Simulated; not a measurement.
# LaMg (element-swapped structure): how the settings move a single-point run

How sensitive is a single-point run of LaMg (element-swapped structure) to its settings? A reference run comes first, then four runs with altered input.

Computed with an electronic-structure code (reference: DFT r2SCAN, plane waves, PAW, scalar-relativistic, no spin polarisation, unless a step's input says otherwise).

## (1) Starting point

It takes space group Pm-3m (No. 221, cubic). The conventional cell has a = 3.953 Å, b = 3.953 Å, c = 3.953 Å, α = 90.00°, β = 90.00°, γ = 90.00°. La (site symmetry m-3m) has 8 Mg at 3.42 Å as nearest neighbours. Mg (site symmetry m-3m) is surrounded by 8 La at 3.42 Å.

Coordinates:

```cif
data_structure
_symmetry_space_group_name_H-M 'Pm-3m'
_symmetry_Int_Tables_number 221
_cell_length_a 3.9527
_cell_length_b 3.9527
_cell_length_c 3.9527
_cell_angle_alpha 90.000
_cell_angle_beta 90.000
_cell_angle_gamma 90.000
_cell_volume 61.76
loop_
_atom_site_label
_atom_site_type_symbol
_atom_site_symmetry_multiplicity
_atom_site_Wyckoff_symbol
_atom_site_fract_x
_atom_site_fract_y
_atom_site_fract_z
_atom_site_occupancy
La1 La 1 a 0.00000 0.00000 0.00000 1
Mg1 Mg 1 b 0.50000 0.50000 0.50000 1
```

## (2) Baseline

Contents of input.yaml:

```yaml
crystal:
  lattice:
    - [3.952732, 0.0, 0.0]
    - [0.0, 3.952732, 0.0]
    - [0.0, 0.0, 3.952732]
  atoms:
    - { symbol: La, position: [0.0, 0.0, 0.0] }
    - { symbol: Mg, position: [0.5, 0.5, 0.5] }
  symmetry: { tolerance: 0.0003 }
kpoints:
  mp_grid: { grid: [5, 5, 5], shift: [0, 0, 0] }
magnetization:
  spin_polarized: false
scf:
  occupations: { method: fermi_dirac }
hamiltonian:
  pseudopotentials: { kind: paw }
  xc: r2scan
basis:
  ecutwfc: 500
output:
  forces: true
  stress: true
  eigenvalues: true
```

Launch:

```console
dft run input.yaml --threads 1 --pin off --max-ram 2560MiB --backend cpu --events-out ev --progress --plain --runs-dir out
```

## (3) Variant: dr2_threshold 1.0e-11, dispersion d4, ecutwfc 700 eV

Edit input.yaml of step 2 so:

```diff
@@ -15,2 +15,3 @@
   occupations: { method: fermi_dirac }
+  convergence: { dr2_threshold: 1.0e-11 }
 hamiltonian:
@@ -18,4 +19,5 @@
   xc: r2scan
+  dispersion: d4
 basis:
-  ecutwfc: 500
+  ecutwfc: "700 eV"
 output:
@@ -24 +26,5 @@
   eigenvalues: true
+  write_density: true
+  write_potential: true
+  elf: true
+  volumetric_format: npy
```

## (4) Changing settings: mixing.algorithm anderson, mixing.beta 0.9, mixing.ndim 8

Edit input.yaml of step 2 so:

```diff
@@ -15,2 +15,3 @@
   occupations: { method: fermi_dirac }
+  mixing: { algorithm: anderson, beta: 0.9, ndim: 8 }
 hamiltonian:
```

## (5) Changing settings: chi_scale 0.1, ecutrho_ratio 12

Edit input.yaml of step 2 so:

```diff
@@ -15,2 +15,3 @@
   occupations: { method: fermi_dirac }
+  initial_density: { chi_scale: 0.1 }
 hamiltonian:
@@ -20,2 +21,3 @@
   ecutwfc: 500
+  ecutrho_ratio: 12
 output:
```

## (6) Changed: dr2_threshold 1.0e-05, preconditioner resta

Edit input.yaml of step 2 so:

```diff
@@ -15,2 +15,4 @@
   occupations: { method: fermi_dirac }
+  convergence: { dr2_threshold: 1.0e-05 }
+  mixing: { preconditioner: resta }
 hamiltonian:
```

Before running it: what results should come out? Wanted: for each run, ending; energy change; pressure; gap; force.

As calculated:

| run | ending | energy change | pressure (GPa) | gap (eV) | force (eV/Å) | cycles | time |
| --- | --- | --- | --- | --- | --- | --- | --- |
| reference | converged | 0 | 0.6 | 0.00 | 0.00 | 7 | 7.8 s |
| 1: dr2_threshold 1.0e-11, dispersion d4, ecutwfc 700 eV | converged | -71.6 meV/atom (offset of the dispersion model) | 0.2 | 0.00 | 0.00 | 10 | 11 s |
| 2: mixing.algorithm anderson, mixing.beta 0.9, mixing.ndim 8 | converged | 0.0 meV/atom | 0.6 | 0.00 | 0.00 | 7 | 5.8 s |
| 3: chi_scale 0.1, ecutrho_ratio 12 | converged | 0.0 meV/atom | 0.6 | 0.00 | 0.00 | 7 | 14 s |
| 4: dr2_threshold 1.0e-05, preconditioner resta | converged | 0.0 meV/atom | 0.6 | 0.00 | 0.00 | 6 | 5.9 s |

Times don't compare one to one where runs were asked for different outputs or read a saved state (see the inputs); cycles may leave out searches for a lower state.

Residual by cycle in the longest SCF loop of each run; runs are numbered as in the table. The quantity is the density residual dr2, in eV.

| cycle | reference | run 1 | run 2 | run 3 | run 4 |
| --- | --- | --- | --- | --- | --- |
| 1 | 0.0387 | 0.0392 | 0.0387 | 0.328 | 0.0387 |
| 2 | 0.0161 | 0.0161 | 0.00519 | 0.141 | 0.00266 |
| 3 | 0.00136 | 0.0014 | 0.00109 | 0.01 | 6.9e-4 |
| 4 | 1.5e-4 | 1.5e-4 | 4.6e-5 | 2.1e-4 | 1.1e-5 |
| 5 | 9.3e-6 | 1.0e-5 | 4.2e-6 | 5.0e-6 | 3.2e-7 |
| 6 | 8.3e-7 | 1.2e-6 | 5.9e-7 | 1.4e-7 | 3.0e-9 |
| 7 | 7.4e-8 | 5.6e-8 | 5.3e-9 | 2.5e-8 | - |
| 8 | - | 8.6e-10 | - | - | - |
| 9 | - | 2.2e-11 | - | - | - |
| 10 | - | 9.7e-13 | - | - | - |

What this shows: Of the converged runs whose energies compare with the reference's, none moves it noticeably.

Caveats on the reference run: it is run without spin, though an odd electron count or open d shells could carry moments; its mesh is coarse for a cell with so small a gap or none; the structure is made up and not relaxed.

Timing: 5 timed runs behind this (inputs of 2 atoms) took 5.8 to 14 s of wall time each (median 7.8 s), on one thread of AMD EPYC 7571. The hosts were shared with other jobs. The program was a development build.
